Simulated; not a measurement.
# Cu on a two-dimensional sheet of SnTeSe of the 1H type: a probe moved over the surface at fixed height, part 2 of 2

How does the energy of Cu on a two-dimensional sheet of SnTeSe of the 1H type (3 atoms of substrate and one adsorbate in a 1 × 1 cell) change over two coordinates at once? A grid of runs gives the map.

DFT PBE+D3(BJ), scalar-relativistic, plane waves, PAW. The steps go on from the part before.

### 10 Point (1/6, 4/6) of the map's two axes

File input.yaml:

```yaml
crystal:
  lattice:
    - [3.6874454893, 0.0, 0.0]
    - [-1.8437227446, 3.1934214688, 0.0]
    - [0.0, 0.0, 21.0779514953]
  atoms:
    - { symbol: Sn, position: [0.0, 0.0, 0.3033147196] }
    - { symbol: Se, position: [0.3333333333, 0.6666666667, 0.3832417727] }
    - { symbol: Te, position: [0.3333333333, 0.6666666667, 0.1897717623] }
    - { symbol: Cu, position: [0.5, 1.3333333333, 0.5255705944], spin: 1.0 }
basis:
  ecutwfc: 420
kpoints:
  mp_grid: { grid: [9, 9, 1] }
hamiltonian:
  xc: pbe
  dispersion: d3bj
scf:
  occupations: { method: gaussian, width: 0.1 }
output:
  forces: true
  eigenvalues: true
  populations: true
magnetization:
  spin_polarized: true
efield:
  axis: 3
  dipole_correction: true
  ramp_width: 0.04
```

Command:

```console
dft run input.yaml --threads 1 --pin off --max-ram 3072MiB --backend cpu --events-out ev --progress --plain --runs-dir out
```

Log, shortened:

```text
Warning: RAYON_NUM_THREADS=1 ignored (pool sized by the plan → 1); use --threads N
[...]
Pseudopotentials: kind: paw
Pseudopotential: Sn, paw, valence charge 14, recommended cutoff 420 eV (normal), Sn.paw
Pseudopotential: Se, paw, valence charge 16, recommended cutoff 420 eV (normal), Se.paw
Pseudopotential: Te, paw, valence charge 16, recommended cutoff 420 eV (normal), Te.paw
Pseudopotential: Cu, paw, valence charge 19, recommended cutoff 420 eV (normal), Cu.paw
Functional definition: PBE
[...]
Crystal: 4 atoms, lattice volume = 248.205 Å³
Basis set: ecut = 420 eV, 4871 PW (Γ), exchange–correlation on 50×50×288 points (8 copies of the dense FFT grid, shifted against one another)
Bands: 40, of which v1, the nominal top of the filled ones, is band 33 counted from 1 (32 counted from 0)
Symmetry: 1 space group operations
k-points: 41 of 81 (time reversal used)
[...]
Starting moments: Σ|m| = 1 μB on 1 of 4 sites
[...]
WARN: the starting moments were not kept: the SCF closed with an absolute magnetisation of 9.6e-6 μB, where they sum to 1 μB in size (1 site). That is at most 0.1 of that sum. Measured as dr2_m measures the in/out step, that magnetisation stands 5.1e-12 eV from none, at or under the [...]
Per-site moments (μB) at R_I (Å): [(-9.537355719784381e-8, 1.1198920919361286), (8.452717060040375e-7, 1.1198920919361286), (-4.435917570277393e-8, 1.3212934396563922), (-2.074735902127268e-7, 1.407580958309099)]
Free energy (F): -25097.196488 eV
[...]
E sigma→0 (E₀):  -25097.192956 eV
Entropy (-TS):   -0.007064 eV (-1.766 meV/atom)
Fermi energy:    0.975384 eV
Dipole field:    D = 0.012408 V/Å  (p = 0.017020 e·Å, saw-weighted, corrected)
Work function:   Φ+ = 4.7188 eV   Φ− = 4.9803 eV
Levels:          The Fermi level and band energies are counted from a zero that moves with the ramp; work functions are not
[...]
--- Forces (eV/Å), atoms counted from 1 ---
  atom   1  Sn    -0.01589579     0.00263067    -0.22035487
  atom   2  Se     0.03243080    -0.01544176     0.55977321
  atom   3  Te     0.02276330    -0.00771745     0.07964839
  atom   4  Cu    -0.03929924     0.02052855    -0.41907177
[...]
--- Band table (eV; the first three rows and the last of 82) ---
[...]
--- Löwdin populations: 4 sites ---
  site symbol       q [e]    m [muB]
     0     Sn     13.6830    -0.0000
     1     Se     16.2465     0.0000
     2     Te     15.9974    -0.0000
     3     Cu     18.9009    -0.0000
  spilling = 0.002649 (of n_electrons = 65.000000)
```

Wall time 2.8 min (1 thread of Arm Neoverse V1, shared host); peak memory 0.9 GiB.

From the log: work function 4.72 eV (top face), 4.98 eV (bottom face); dipole along +c 0.017 e·Å per cell.

### 11 Variant: ecutrho_ratio 9, mixing.algorithm anderson, mixing.beta 0.3

input.yaml, as its differences from that of step 10:

```diff
@@ -12,2 +12,3 @@
   ecutwfc: 420
+  ecutrho_ratio: 9
 kpoints:
@@ -19,2 +20,3 @@
   occupations: { method: gaussian, width: 0.1 }
+  mixing: { algorithm: anderson, beta: 0.3 }
 output:
@@ -22,3 +24,2 @@
   eigenvalues: true
-  populations: true
 magnetization:
```

Command:

```console
dft run input.yaml --threads 1 --pin off --max-ram 3072MiB --backend cpu --events-out ev --progress --plain --runs-dir out
```

Log, shortened:

```text
Warning: RAYON_NUM_THREADS=1 ignored (pool sized by the plan → 1); use --threads N
[...]
[... 6 set-up lines as earlier in the session ...]
[...]
Crystal: 4 atoms, lattice volume = 248.205 Å³
Basis set: ecut = 420 eV, 4871 PW (Γ), exchange–correlation on 80×80×432 points (8 copies of the dense FFT grid, shifted against one another)
Bands: 40, of which v1, the nominal top of the filled ones, is band 33 counted from 1 (32 counted from 0)
[... 1 set-up line as earlier in the session ...]
k-points: 41 of 81 (time reversal used)
[...]
Starting moments: Σ|m| = 1 μB on 1 of 4 sites
[...]
WARN: the starting moments were not kept: the SCF closed with an absolute magnetisation of 1.3e-5 μB, where they sum to 1 μB in size (1 site). That is at most 0.1 of that sum. Measured as dr2_m measures the in/out step, that magnetisation stands 9.0e-12 eV from none, at or under the [...]
SCF converged after 17 iterations
Magnetization: 0.0000 μB (32.5000 up, 32.5000 down)
Absolute magnetization: 0.0000 μB (∫|ρ↑−ρ↓|, with the PAW one-centre terms)
Spin contamination: 0.0000 ħ² per cell (⟨S²⟩ above its minimum at these occupations)
Per-site moments (μB) at R_I (Å): [(-2.0565081045512162e-7, 1.1198920919361286), (1.1376013458268268e-6, 1.1198920919361286), (1.7655420127547913e-6, 1.3212934396563922), (-4.6962975298155264e-7, 1.407580958309099)]
Free energy (F): -25097.196471 eV
[...]
E sigma→0 (E₀):  -25097.192939 eV
Entropy (-TS):   -0.007064 eV (-1.766 meV/atom)
Fermi energy:    0.975384 eV
Dipole field:    D = 0.012409 V/Å  (p = 0.017022 e·Å, saw-weighted, corrected)
Work function:   Φ+ = 4.7188 eV   Φ− = 4.9804 eV
Levels:          The Fermi level and band energies are counted from a zero that moves with the ramp; work functions are not
[...]
--- Forces (eV/Å), atoms counted from 1 ---
  atom   1  Sn    -0.01589506     0.00263060    -0.22035837
  atom   2  Se     0.03243055    -0.01544021     0.55977175
  atom   3  Te     0.02276345    -0.00771753     0.07964803
  atom   4  Cu    -0.03929894     0.02052709    -0.41906043
[...]
--- Band table (eV; the first three rows and the last of 82) ---
[...]
```

It took 2.4 min on 1 thread of Arm Neoverse V1, shared host; peak memory 1.2 GiB.

```tsv
run	ending	energy change	gap (eV)	force (eV/Å)	cycles	time
step 10	converged	0	0.00	0.56	17	2.8 min
variant	converged	0.0 meV/atom	0.00	0.56	17	2.4 min
```

Changing the numerical grids and mixing leaves the energy as it was (0.0 meV/atom).

### 12 Grid point (3/6, 2/6) of the map's two axes

input.yaml, as its differences from that of step 10:

```diff
@@ -9,3 +9,3 @@
     - { symbol: Te, position: [0.3333333333, 0.6666666667, 0.1897717623] }
-    - { symbol: Cu, position: [0.5, 1.3333333333, 0.5255705944], spin: 1.0 }
+    - { symbol: Cu, position: [0.8333333333, 1.0, 0.5255705944], spin: 1.0 }
 basis:
@@ -23,2 +23,6 @@
   populations: true
+  write_density: true
+  write_potential: true
+  elf: true
+  volumetric_format: npy
 magnetization:
```

Command:

```console
dft run input.yaml --threads 1 --pin off --max-ram 3072MiB --backend cpu --events-out ev --progress --plain --runs-dir out
```

Log, shortened:

```text
Warning: RAYON_NUM_THREADS=1 ignored (pool sized by the plan → 1); use --threads N
[...]
[... 6 set-up lines as earlier in the session ...]
[...]
Crystal: 4 atoms, lattice volume = 248.205 Å³
Basis set: ecut = 420 eV, 4871 PW (Γ), exchange–correlation on 50×50×288 points (8 copies of the dense FFT grid, shifted against one another)
Bands: 40, of which v1, the nominal top of the filled ones, is band 33 counted from 1 (32 counted from 0)
[... 1 set-up line as earlier in the session ...]
k-points: 41 of 81 (time reversal used)
[...]
Starting moments: Σ|m| = 1 μB on 1 of 4 sites
[...]
WARN: the starting moments were not kept: the SCF closed with an absolute magnetisation of 9.5e-6 μB, where they sum to 1 μB in size (1 site). That is at most 0.1 of that sum. Measured as dr2_m measures the in/out step, that magnetisation stands 4.7e-12 eV from none, at or under the [...]
WARN: The output density's exchange-correlation potential varies sharply where the density is thin. Do not read a vacuum level from v_tot or v_xc, or from such a field of the output density. On a cell that repeats whose density bears no net charge and no dipole along the vacuum's axis use [...]
Absolute magnetization: 0.0000 μB (∫|ρ↑−ρ↓|, with the PAW one-centre terms)
Spin contamination: 0.0000 ħ² per cell (⟨S²⟩ above its minimum at these occupations)
Per-site moments (μB) at R_I (Å): [(-1.3547634993174222e-9, 1.1198920919361286), (8.928111665069638e-7, 1.1198920919361286), (-1.5967712625983797e-6, 1.3212934396563922), (-1.4120269733497007e-7, 1.4075809582455638)]
Free energy (F): -25097.199763 eV
[...]
E sigma→0 (E₀):  -25097.196015 eV
Entropy (-TS):   -0.007495 eV (-1.874 meV/atom)
Fermi energy:    0.960741 eV
Dipole field:    D = 0.010782 V/Å  (p = 0.014789 e·Å, saw-weighted, corrected)
Work function:   Φ+ = 4.7536 eV   Φ− = 4.9809 eV
Levels:          The Fermi level and band energies are counted from a zero that moves with the ramp; work functions are not
[...]
--- Forces (eV/Å), atoms counted from 1 ---
  atom   1  Sn     0.00254784    -0.00538738    -0.21838719
  atom   2  Se     0.02340623     0.01612226     0.57055694
  atom   3  Te     0.00767785     0.01024117     0.07330369
  atom   4  Cu    -0.03363192    -0.02097604    -0.42547535
[...]
--- Band table (eV; the first three rows and the last of 82) ---
[...]
--- Löwdin populations: 4 sites ---
  site symbol       q [e]    m [muB]
     0     Sn     13.6842    -0.0000
     1     Se     16.2459     0.0000
     2     Te     15.9969    -0.0000
     3     Cu     18.8996    -0.0000
  spilling = 0.002667 (of n_electrons = 65.000000)
```

Wall time 3.2 min (1 thread of Arm Neoverse V1, shared host); peak memory 0.86 GiB.

This gives work function 4.75 eV (top face), 4.98 eV (bottom face); dipole along +c 0.015 e·Å per cell.

Site by site:

```tsv
atom	Löwdin electrons
Sn1	13.68
Se2	16.25
Te3	16.00
Cu4	18.90
```

The Löwdin counts miss 0.17 of the 65 electrons, which the atomic orbitals do not span, so they are no charges.

Density in a lattice plane of the grid's cell (edges 3.69 and 21.08 Å, at 0.000 of the third edge), which holds Sn and Cu.

Values in e/Å³, 12 rows by 6 columns:
```
0.00 0.00 0.00 0.00 0.00 0.00
0.00 0.00 0.00 0.00 0.00 0.00
0.00 0.00 0.00 0.00 0.00 0.00
0.00 0.00 0.00 0.00 0.00 0.00
0.07 0.03 0.02 0.03 0.07 0.14
0.88 0.08 0.04 0.09 0.96 6.14
0.03 0.05 0.13 0.20 0.14 0.04
3.08 0.89 0.23 0.18 0.24 0.90
0.35 0.23 0.15 0.13 0.15 0.23
0.05 0.09 0.23 0.35 0.23 0.09
0.00 0.00 0.00 0.01 0.00 0.00
0.00 0.00 0.00 0.00 0.00 0.00
```
Columns run along the first of these edges and rows up along the second, over one cell in 6 and 12 even steps from the bottom left corner. Atoms in the plane (fractional): Sn at (0.00, 0.30), Cu at (0.83, 0.53).

ELF in the same plane.

Ten even steps from '0' (0.00) to '9' (0.74):
```
000000
000000
000000
000000
000000
000000
000000
111111
212124
211124
001211
028982
336863
023132
444544
137773
138983
001310
000000
000000
```
Columns run along the first of these edges and rows up along the second, over one cell in 6 and 20 even steps from the bottom left corner. Atoms in the plane (fractional): Sn at (0.00, 0.30), Cu at (0.83, 0.53).

Both are smooth fields of the valence electrons: close to the nuclei they are not physical.

Outside the cores ELF peaks at 0.83 beside Se, off the lines to its neighbours, 0.9 Å from Se; 0.78 beside Te, off the lines to its neighbours, 1.4 Å from Te; 0.62 on the Te–Sn line, 1.3 Å from Te.

### 13 All points together

10 points were computed, 26 more follow by symmetry. Energies in meV, from the lowest computed point:

| position of Cu4 along the second surface vector, from above Se2 ↓, position of Cu4 along the first surface vector, from above Se2 → | 0/6 | 1/6 | 2/6 | 3/6 | 4/6 | 5/6 |
| --- | --- | --- | --- | --- | --- | --- |
| 5/6 | 16 | 46 | 82 | 82 | 46 | 16 |
| 4/6 | 57 | 82 | 96 | 82 | 57 | 45 |
| 3/6 | 81 | 82 | 82 | 81 | 79 | 79 |
| 2/6 | 57 | 46 | 57 | 79 | 91 | 79 |
| 1/6 | 16 | 16 | 45 | 79 | 79 | 45 |
| 0/6 | 0 | 16 | 57 | 81 | 57 | 16 |

The dipole moment (e·Å) at each point:

| position of Cu4 along the second surface vector, from above Se2 ↓, position of Cu4 along the first surface vector, from above Se2 → | 0/6 | 1/6 | 2/6 | 3/6 | 4/6 | 5/6 |
| --- | --- | --- | --- | --- | --- | --- |
| 5/6 | 0.021 | 0.019 | 0.017 | 0.017 | 0.019 | 0.021 |
| 4/6 | 0.018 | 0.017 | 0.017 | 0.017 | 0.018 | 0.018 |
| 3/6 | 0.016 | 0.017 | 0.017 | 0.016 | 0.015 | 0.015 |
| 2/6 | 0.018 | 0.019 | 0.018 | 0.015 | 0.014 | 0.015 |
| 1/6 | 0.021 | 0.021 | 0.018 | 0.015 | 0.015 | 0.018 |
| 0/6 | 0.023 | 0.021 | 0.018 | 0.016 | 0.018 | 0.021 |

Energy (meV) at eleven even steps along the easiest path on the interpolated surface, from (0/6, 0/6) of the map's two axes: 0, 4, 19, 43, 66, 80, 72, 50, 25, 7, 0.

### 14 Outcome

The summary covers parts 1 to 2.

| quantity | value |
| --- | --- |
| lowest point | the top site over a surface Se atom, (0/6, 0/6) of the map's two axes |
| highest computed point | (2/6, 4/6) of the map's two axes, 96 meV above the lowest |
| dipole moment (e·Å) | 0.014 at (4/6, 2/6) of the map's two axes to 0.023 at (0/6, 0/6) of the map's two axes; 0.023 at the lowest point |
| time for all points | 19 min on 1 thread, shared host |
| step 5, run with mp_grid.grid [3, 3, 1], occupations.method methfessel_paxton, occupations.width 0.05 (against step 4) | +175.8 meV/atom; the absolute moment goes from 0.00 to 1.30 μB; the largest force goes from 0.63 to 0.60 eV/Å |
| step 11, run with ecutrho_ratio 9, mixing.algorithm anderson, mixing.beta 0.3 (against step 10) | 0.0 meV/atom |

**Reading.** The lowest computed point is at the top site over a surface Se atom, (0/6, 0/6) of the map's two axes. No other kind of well shows on this grid. The highest computed point, a threefold hollow, (2/6, 4/6) of the map's two axes, lies 96 meV above the lowest. On the interpolated surface the easiest way out of the lowest well to its copy in the next cell or period passes a barrier of about 80 meV. The host is rigid and the atom is kept to this plane, so wells and barriers of the map are not those of diffusion. Spin-orbit coupling is left out for Te.
